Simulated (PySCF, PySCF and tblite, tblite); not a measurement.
# C₇H₈O: conformers and averaged spectra, part 2 of 3

PySCF and tblite. Atoms count from 0. Earlier steps stand in the parts before.

## Step 8: Shieldings, conformer 2: PBE0/pcSseg-1 in chloroform

The job: settings as JSON, then the geometry in Å.

```
{"job": {"xc": "PBE0", "basis": "pcSseg-1", "solvent": "chloroform", "kind": "nmr", "pop": false}, "charge": 0, "multiplicity": 1}
O     -2.621874    -1.069616    -0.458759
C     -1.978908     0.004130     0.167009
C     -0.675423     0.306547    -0.521730
C     -0.368820    -0.262688    -1.758617
C      0.832544     0.045241    -2.397022
C      1.737974     0.925018    -1.808130
C      1.437133     1.495386    -0.570602
C      0.239740     1.185474     0.067848
H     -3.485944    -1.182789    -0.054405
H     -2.604256     0.921664     0.143942
H     -1.771892    -0.205122     1.236734
H     -1.083088    -0.953899    -2.208050
H      1.062495    -0.408819    -3.364300
H      2.679146     1.164465    -2.308843
H      2.143225     2.182341    -0.097478
H      0.013428     1.630869     1.041689
```

What it wrote:

```text
coarse grid: 13648 points
cycle   1  E = -346.1983111299  dE =  1.261e+00  |g| = 6.212e-01  |ddm| = 3.833e+00
cycle   2  E = -346.1569162604  dE =  4.139e-02  |g| = 8.055e-01  |ddm| = 1.353e+00
cycle   3  E = -346.2750482111  dE = -1.181e-01  |g| = 6.893e-02  |ddm| = 7.887e-01
cycle   4  E = -346.2758851788  dE = -8.370e-04  |g| = 2.867e-02  |ddm| = 8.429e-02
cycle   5  E = -346.2760804133  dE = -1.952e-04  |g| = 7.761e-03  |ddm| = 3.640e-02
cycle   6  E = -346.2760930577  dE = -1.264e-05  |g| = 3.561e-03  |ddm| = 9.440e-03
cycle   7  E = -346.2760964222  dE = -3.364e-06  |g| = 3.044e-04  |ddm| = 3.231e-03
final grid: 132640 points
cycle   8  E = -346.3339583010  dE = -3.400e-05  |g| = 8.534e-03  |ddm| = 4.950e-02
cycle   9  E = -346.3339531250  dE =  5.176e-06  |g| = 1.029e-02  |ddm| = 1.744e-02
cycle  10  E = -346.3339748343  dE = -2.171e-05  |g| = 1.118e-03  |ddm| = 9.057e-03
cycle  11  E = -346.3339750794  dE = -2.452e-07  |g| = 1.326e-04  |ddm| = 1.037e-03
cycle  12  E = -346.3339750822  dE = -2.787e-09  |g| = 6.138e-05  |ddm| = 1.625e-04
cycle  13  E = -346.3339750830  dE = -8.063e-10  |g| = 2.800e-05  |ddm| = 7.852e-05
converged SCF energy = -346.3339750830

GIAO shielding tensors (ppm)
atom      isotropic    diamagn.    paramagn.     s11        s22        s33       span
  0 O      321.037     385.527     -64.490    278.588    292.095    392.429    113.841
  1 C      118.726     241.865    -123.139     97.502    102.759    155.916     58.414
  2 C       37.345     260.031    -222.687    -62.657      8.410    166.281    228.938
  3 C       55.301     247.957    -192.656    -53.886     33.948    185.842    239.728
  4 C       50.208     253.487    -203.279    -61.737     35.701    176.659    238.396
  5 C       52.859     253.577    -200.718    -55.936     38.726    175.787    231.723
  6 C       50.900     253.441    -202.541    -60.568     36.983    176.285    236.853
  7 C       54.655     251.053    -196.398    -49.315     41.342    171.937    221.253
  8 H       30.057      28.332       1.725     19.411     26.429     44.330     24.919
  9 H       26.121      28.004      -1.883     20.733     27.056     30.573      9.840
 10 H       26.181      29.751      -3.571     20.243     27.024     31.276     11.032
 11 H       23.336      31.359      -8.023     18.690     22.116     29.202     10.512
 12 H       23.592      28.986      -5.393     20.119     24.097     26.561      6.443
 13 H       23.787      28.997      -5.210     20.420     24.626     26.314      5.894
 14 H       23.673      30.014      -6.341     20.244     24.343     26.433      6.190
 15 H       23.918      32.191      -8.273     20.071     23.569     28.114      8.043
```

It took 18 s on 1 thread of Arm Neoverse V2, shared host; peak memory 1.1 GiB.

This run: HOMO -6.95 eV, LUMO -0.24 eV; dipole 2.26 D.

## Step 9: Single-point energy, conformer 2: CAM-B3LYP/def2-TZVP in chloroform

The job, as its differences from that of step 8:

```diff
@@ -1,2 +1,2 @@
-{"job": {"xc": "PBE0", "basis": "pcSseg-1", "solvent": "chloroform", "kind": "nmr", "pop": false}, "charge": 0, "multiplicity": 1}
+{"job": {"xc": "CAM-B3LYP", "basis": "def2-TZVP", "solvent": "chloroform", "kind": "sp"}, "charge": 0, "multiplicity": 1}
 O     -2.621874    -1.069616    -0.458759
```

What it wrote:

```text
coarse grid: 13648 points
cycle   1  E = -346.6545326009  dE =  1.479e+00  |g| = 6.531e-01  |ddm| = 3.274e+00
cycle   2  E = -346.6370002306  dE =  1.753e-02  |g| = 7.733e-01  |ddm| = 2.542e+00
cycle   3  E = -346.7370449832  dE = -1.000e-01  |g| = 5.982e-02  |ddm| = 1.693e+00
cycle   4  E = -346.7376296520  dE = -5.847e-04  |g| = 2.782e-02  |ddm| = 9.044e-02
cycle   5  E = -346.7378161578  dE = -1.865e-04  |g| = 5.176e-03  |ddm| = 3.045e-02
cycle   6  E = -346.7378222209  dE = -6.063e-06  |g| = 1.519e-03  |ddm| = 6.977e-03
final grid: 132640 points
cycle   7  E = -346.7297831208  dE = -4.874e-05  |g| = 3.763e-03  |ddm| = 9.396e-02
cycle   8  E = -346.7297840579  dE = -9.371e-07  |g| = 3.165e-03  |ddm| = 1.167e-02
cycle   9  E = -346.7297865425  dE = -2.485e-06  |g| = 5.272e-04  |ddm| = 2.707e-03
cycle  10  E = -346.7297866020  dE = -5.951e-08  |g| = 2.319e-04  |ddm| = 7.407e-04
cycle  11  E = -346.7297866158  dE = -1.385e-08  |g| = 3.547e-05  |ddm| = 3.273e-04
cycle  12  E = -346.7297866162  dE = -3.182e-10  |g| = 1.175e-05  |ddm| = 6.729e-05
converged SCF energy = -346.7297866162
```

Run time: 27 s. Hardware: 1 thread of Arm Neoverse V2, shared host; peak memory 1.5 GiB.

Key values: HOMO -8.10 eV, LUMO 0.85 eV; dipole 2.21 D.

## Step 10: Couplings, conformer 1: B3LYP/pcSseg-1+pcJ-1

The job: settings as JSON, then the geometry in Å.

```
{"job": {"xc": "B3LYP", "basis": {"default": "pcSseg-1", "H": "pcJ-1"}, "nuclei": ["H", "F", "P", "Si", "B"], "kind": "j"}, "charge": 0, "multiplicity": 1}
O     -2.792176     0.666022    -0.206108
C     -1.968668    -0.437700    -0.455818
C     -0.507136    -0.187324    -0.171617
C      0.352327    -1.241292     0.154465
C      1.706059    -1.007750     0.386563
C      2.216547     0.287646     0.304048
C      1.365329     1.344415    -0.014877
C      0.012638     1.108008    -0.253136
H     -2.679156     0.912500     0.718794
H     -2.297442    -1.338237     0.099738
H     -2.095805    -0.674170    -1.525761
H     -0.045489    -2.257983     0.232279
H      2.365333    -1.840525     0.642790
H      3.276765     0.473013     0.492237
H      1.758202     2.362038    -0.080883
H     -0.662595     1.929739    -0.504128
```

What it wrote:

```text
coarse grid: 13648 points
cycle   1  E = -346.5812298492  dE =  1.186e+00  |g| = 7.100e-01  |ddm| = 3.670e+00
cycle   2  E = -346.4876378350  dE =  9.359e-02  |g| = 1.019e+00  |ddm| = 1.908e+00
cycle   3  E = -346.6806723763  dE = -1.930e-01  |g| = 1.066e-01  |ddm| = 1.288e+00
cycle   4  E = -346.6827199283  dE = -2.048e-03  |g| = 4.531e-02  |ddm| = 1.455e-01
cycle   5  E = -346.6831840982  dE = -4.642e-04  |g| = 1.742e-02  |ddm| = 6.039e-02
cycle   6  E = -346.6832608720  dE = -7.677e-05  |g| = 5.476e-03  |ddm| = 2.028e-02
cycle   7  E = -346.6832687377  dE = -7.866e-06  |g| = 5.945e-04  |ddm| = 5.358e-03
final grid: 132640 points
cycle   8  E = -346.7578516139  dE = -4.003e-05  |g| = 5.769e-03  |ddm| = 3.257e-02
cycle   9  E = -346.7578486373  dE =  2.977e-06  |g| = 6.769e-03  |ddm| = 1.199e-02
cycle  10  E = -346.7578602241  dE = -1.159e-05  |g| = 7.825e-04  |ddm| = 6.978e-03
cycle  11  E = -346.7578603296  dE = -1.055e-07  |g| = 2.371e-04  |ddm| = 9.611e-04
cycle  12  E = -346.7578603397  dE = -1.013e-08  |g| = 6.596e-05  |ddm| = 2.509e-04
cycle  13  E = -346.7578603406  dE = -8.733e-10  |g| = 3.383e-05  |ddm| = 9.195e-05
cycle  14  E = -346.7578603409  dE = -3.091e-10  |g| = 5.245e-06  |ddm| = 3.382e-05
converged SCF energy = -346.7578603409

Indirect spin-spin couplings (Hz)
  i      j    bonds     total        FC       PSO       DSO        SD
  8 H    9 H    3      1.294     1.515     0.811    -1.032         -
  8 H   10 H    3     17.200    17.723     4.004    -4.527         -
  8 H   12 H    6     -0.171    -0.020     0.644    -0.796         -
  8 H   15 H    5      0.172     0.037    -1.009     1.144         -
  9 H   10 H    2    -17.140   -17.083     1.708    -1.764         -
  9 H   11 H    4     -0.513    -0.814    -1.479     1.780         -
  9 H   13 H    6     -0.726    -0.531     0.889    -1.084         -
  9 H   14 H    5      0.479     0.699     1.077    -1.298         -
  9 H   15 H    4     -1.032    -0.764     1.396    -1.665         -
 10 H   11 H    4     -1.400    -1.384     0.079    -0.095         -
 10 H   12 H    5      0.438     0.597     0.785    -0.943         -
 10 H   13 H    6     -1.463    -1.276     0.849    -1.037         -
 10 H   14 H    5      0.405     0.580     0.834    -1.009         -
 10 H   15 H    4     -1.643    -1.554     0.222    -0.311         -
 11 H   12 H    3      8.525     8.747     0.091    -0.312         -
 11 H   13 H    4      0.750     1.066     1.471    -1.787         -
 11 H   14 H    5      0.379     0.703     1.479    -1.803         -
 11 H   15 H    4      1.437     1.770     1.535    -1.867         -
 12 H   13 H    3      8.232     8.469     0.196    -0.433         -
 12 H   14 H    4      0.839     1.164     1.506    -1.831         -
 12 H   15 H    5      0.371     0.688     1.462    -1.779         -
 13 H   14 H    3      8.224     8.461     0.191    -0.428         -
 13 H   15 H    4      0.878     1.183     1.445    -1.751         -
 14 H   15 H    3      8.714     8.907     0.072    -0.264         -
```

Wall time 29 s (1 thread of Arm Neoverse V2, shared host); peak memory 1.1 GiB.

This run: HOMO -6.87 eV, LUMO -0.50 eV; dipole 1.47 D.

## Step 11: Couplings, conformer 2: B3LYP/pcSseg-1+pcJ-1

The job: settings as JSON, then the geometry in Å.

```
{"job": {"xc": "B3LYP", "basis": {"default": "pcSseg-1", "H": "pcJ-1"}, "nuclei": ["H", "F", "P", "Si", "B"], "kind": "j"}, "charge": 0, "multiplicity": 1}
O     -2.621874    -1.069616    -0.458759
C     -1.978908     0.004130     0.167009
C     -0.675423     0.306547    -0.521730
C     -0.368820    -0.262688    -1.758617
C      0.832544     0.045241    -2.397022
C      1.737974     0.925018    -1.808130
C      1.437133     1.495386    -0.570602
C      0.239740     1.185474     0.067848
H     -3.485944    -1.182789    -0.054405
H     -2.604256     0.921664     0.143942
H     -1.771892    -0.205122     1.236734
H     -1.083088    -0.953899    -2.208050
H      1.062495    -0.408819    -3.364300
H      2.679146     1.164465    -2.308843
H      2.143225     2.182341    -0.097478
H      0.013428     1.630869     1.041689
```

What it wrote:

```text
coarse grid: 13648 points
cycle   1  E = -346.5749543881  dE =  1.199e+00  |g| = 7.204e-01  |ddm| = 3.675e+00
cycle   2  E = -346.4726316870  dE =  1.023e-01  |g| = 1.043e+00  |ddm| = 1.828e+00
cycle   3  E = -346.6784111915  dE = -2.058e-01  |g| = 9.806e-02  |ddm| = 1.236e+00
cycle   4  E = -346.6800595444  dE = -1.648e-03  |g| = 4.446e-02  |ddm| = 1.279e-01
cycle   5  E = -346.6805124754  dE = -4.529e-04  |g| = 1.589e-02  |ddm| = 5.479e-02
cycle   6  E = -346.6805765310  dE = -6.406e-05  |g| = 5.223e-03  |ddm| = 1.881e-02
cycle   7  E = -346.6805838081  dE = -7.277e-06  |g| = 5.353e-04  |ddm| = 5.219e-03
final grid: 132640 points
cycle   8  E = -346.7551679752  dE = -4.239e-05  |g| = 5.416e-03  |ddm| = 3.593e-02
cycle   9  E = -346.7551659520  dE =  2.023e-06  |g| = 6.144e-03  |ddm| = 1.083e-02
cycle  10  E = -346.7551756689  dE = -9.717e-06  |g| = 5.202e-04  |ddm| = 5.981e-03
cycle  11  E = -346.7551757065  dE = -3.764e-08  |g| = 2.520e-04  |ddm| = 6.741e-04
cycle  12  E = -346.7551757175  dE = -1.105e-08  |g| = 3.927e-05  |ddm| = 2.304e-04
cycle  13  E = -346.7551757177  dE = -1.883e-10  |g| = 2.483e-05  |ddm| = 5.354e-05
converged SCF energy = -346.7551757177

Indirect spin-spin couplings (Hz)
  i      j    bonds     total        FC       PSO       DSO        SD
  8 H    9 H    3      2.322     2.480     0.497    -0.656         -
  8 H   10 H    3      0.490     0.727     0.863    -1.099         -
  8 H   11 H    5     -0.321    -0.060     1.760    -2.020         -
  8 H   12 H    6     -0.198    -0.002     1.066    -1.262         -
  8 H   13 H    7     -0.184     0.018     0.985    -1.187         -
  9 H   10 H    2    -14.594   -14.568     1.728    -1.754         -
  9 H   11 H    4     -1.768    -1.588     0.745    -0.925         -
  9 H   12 H    5      0.450     0.644     0.922    -1.116         -
  9 H   13 H    6     -1.435    -1.247     0.852    -1.040         -
  9 H   14 H    5      0.392     0.529     0.702    -0.839         -
  9 H   15 H    4     -1.213    -1.298    -0.464     0.548         -
 10 H   11 H    4     -1.494    -1.250     1.220    -1.463         -
 10 H   12 H    5      0.454     0.667     1.028    -1.240         -
 10 H   13 H    6     -1.073    -0.882     0.877    -1.069         -
 10 H   14 H    5      0.243     0.360     0.633    -0.751         -
 10 H   15 H    4     -0.807    -1.027    -1.130     1.350         -
 11 H   12 H    3      8.788     8.966     0.078    -0.255         -
 11 H   13 H    4      0.894     1.195     1.444    -1.745         -
 11 H   14 H    5      0.359     0.673     1.462    -1.776         -
 11 H   15 H    4      1.436     1.765     1.541    -1.869         -
 12 H   13 H    3      8.250     8.490     0.188    -0.428         -
 12 H   14 H    4      0.863     1.188     1.506    -1.831         -
 12 H   15 H    5      0.384     0.709     1.480    -1.805         -
 13 H   14 H    3      8.175     8.410     0.198    -0.433         -
 13 H   15 H    4      0.726     1.042     1.471    -1.787         -
 14 H   15 H    3      8.633     8.859     0.078    -0.304         -
```

Wall time 28 s (1 thread of Arm Neoverse V2, shared host); peak memory 1.1 GiB.

Key values: HOMO -6.64 eV, LUMO -0.32 eV; dipole 1.85 D.

[end of part 2 of 3]
